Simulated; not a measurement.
**TiMoSe4: what a guessed cell relaxes into**

Where does this trial cell of TiMoSe4 go when cell and atoms are let free?

Method: DFT PBE, scalar-relativistic, plane waves, PAW.

### 1 The system as given

It takes space group F-43m (No. 216, cubic). Conventional cell: a = 8.762 Å, b = 8.762 Å, c = 8.762 Å, α = 90.00°, β = 90.00°, γ = 90.00°. Around Ti (site symmetry -43m) lie 12 Se at 3.74 Å and 4 Mo at 3.79 Å. Mo (site symmetry -43m) is surrounded by 12 Se at 3.58 Å and 4 Ti at 3.79 Å. Around Se (site symmetry 3m) lie 3 Se at 2.36 Å.

Structure file:

```xyz
6
Lattice="0.0000 4.3812 4.3812 4.3812 0.0000 4.3812 4.3812 4.3812 0.0000" Properties=species:S:1:pos:R:3 pbc="T T T"
Ti    2.1906    2.1906    2.1906
Mo    0.0000    0.0000    0.0000
Se    5.7371    5.7371    5.7371
Se    3.0254    3.0254    5.7371
Se    3.0254    5.7371    3.0254
Se    5.7371    3.0254    3.0254
```

Recipe of the guess: random cell by space group and Wyckoff sites (F-43m, No. 216). Its size is a rough estimate.

### 2 The guess as it stands, on a coarse mesh

input.yaml

```yaml
crystal:
  lattice:
    - [0.0, 4.38123568, 4.38123568]
    - [4.38123568, 0.0, 4.38123568]
    - [4.38123568, 4.38123568, 0.0]
  atoms:
    - { symbol: Ti, position: [0.25, 0.25, 0.25], spin: 1.0 }
    - { symbol: Mo, position: [0.0, 0.0, 0.0], spin: 1.0 }
    - { symbol: Se, position: [0.65473589, 0.65473589, 0.65473589] }
    - { symbol: Se, position: [0.65473589, 0.65473589, 0.03579234] }
    - { symbol: Se, position: [0.65473589, 0.03579234, 0.65473589] }
    - { symbol: Se, position: [0.03579234, 0.65473589, 0.65473589] }
basis:
  ecutwfc: 420
kpoints:
  mp_grid: { grid: [4, 4, 4] }
hamiltonian:
  xc: pbe
scf:
  occupations: { method: gaussian, width: 0.1 }
  lower_state_search: "off"
output:
  forces: true
  stress: true
  eigenvalues: true
  populations: true
magnetization:
  spin_polarized: true
```

Command:

```bash
dft run input.yaml --threads 1 --pin off --max-ram 2560MiB --backend cpu --events-out ev --progress --plain --runs-dir out
```

The log of the run, cut to the lines that bear on the results:

```text
[...]
SCF converged after 29 iterations
Magnetization: 1.5403 μB (45.7702 up, 44.2298 down)
Absolute magnetization: 6.8313 μB (∫|ρ↑−ρ↓|, with the PAW one-centre terms)
Spin contamination: 2.5447 ħ² per cell (⟨S²⟩ above its minimum at these occupations)
Per-site moments (μB) at R_I (Å): [(-2.0940591273188476, 1.541844183077936), (3.7227763588653593, 1.4775105771481287), (-0.031044632211600722, 0.9739235864963344), (-0.031044632211600684, 0.9739235864963344), (-0.03104463221160055, 0.9739235864963344), (-0.031044632211600576, 0.9739235864963344)]
Free energy (F): -29320.402484 eV
[...]
E sigma→0 (E₀):  -29320.380258 eV
Entropy (-TS):   -0.044452 eV (-7.409 meV/atom)
[...]
  atom   4  Se     3.93056733     3.93056733    -3.93056733
  atom   5  Se     3.93056733    -3.93056733     3.93056733
  atom   6  Se    -3.93056733     3.93056733     3.93056733
[...]
--- Stress (GPa, compression-positive) ---
        4.563662       0.000000       0.000000
        0.000000       4.563662      -0.000000
        0.000000      -0.000000       4.563662
  P = ⅓ Tr σ = 4.5637 GPa (45.637 kbar)
--- Band table (eV; the first three rows and the last of 16) ---
[...]
--- Löwdin populations: 6 sites ---
  site symbol       q [e]    m [muB]
     0     Ti     11.4650    -2.4171
     1     Mo     13.9960     4.2510
     2     Se     15.9859    -0.0706
     3     Se     15.9859    -0.0706
     4     Se     15.9859    -0.0706
     5     Se     15.9859    -0.0706
  spilling = 0.006616 (of n_electrons = 90.000000)
```

It took 40 s on 1 thread of Intel Xeon Platinum 8259CL at 2.50GHz (Skylake/Cascade Lake), shared host; peak memory 0.51 GiB.

Per atom:

| atom | moment in the atom's sphere (μB) | Löwdin electrons |
| --- | --- | --- |
| Ti1 | -2.09 | 11.46 |
| Mo2 | 3.72 | 14.00 |
| Se3 | -0.03 | 15.99 |
| Se4 | -0.03 | 15.99 |
| Se5 | -0.03 | 15.99 |
| Se6 | -0.03 | 15.99 |

The Löwdin counts miss 0.60 of the 90 electrons, which the atomic orbitals do not span, so they are no charges.

From the probe: pressure 4.6 GPa, largest force 6.81 eV/Å, gap on this mesh none (metal). A guess like this is first relaxed loosely on the coarse mesh.

(Continued in part 2 of 3.)
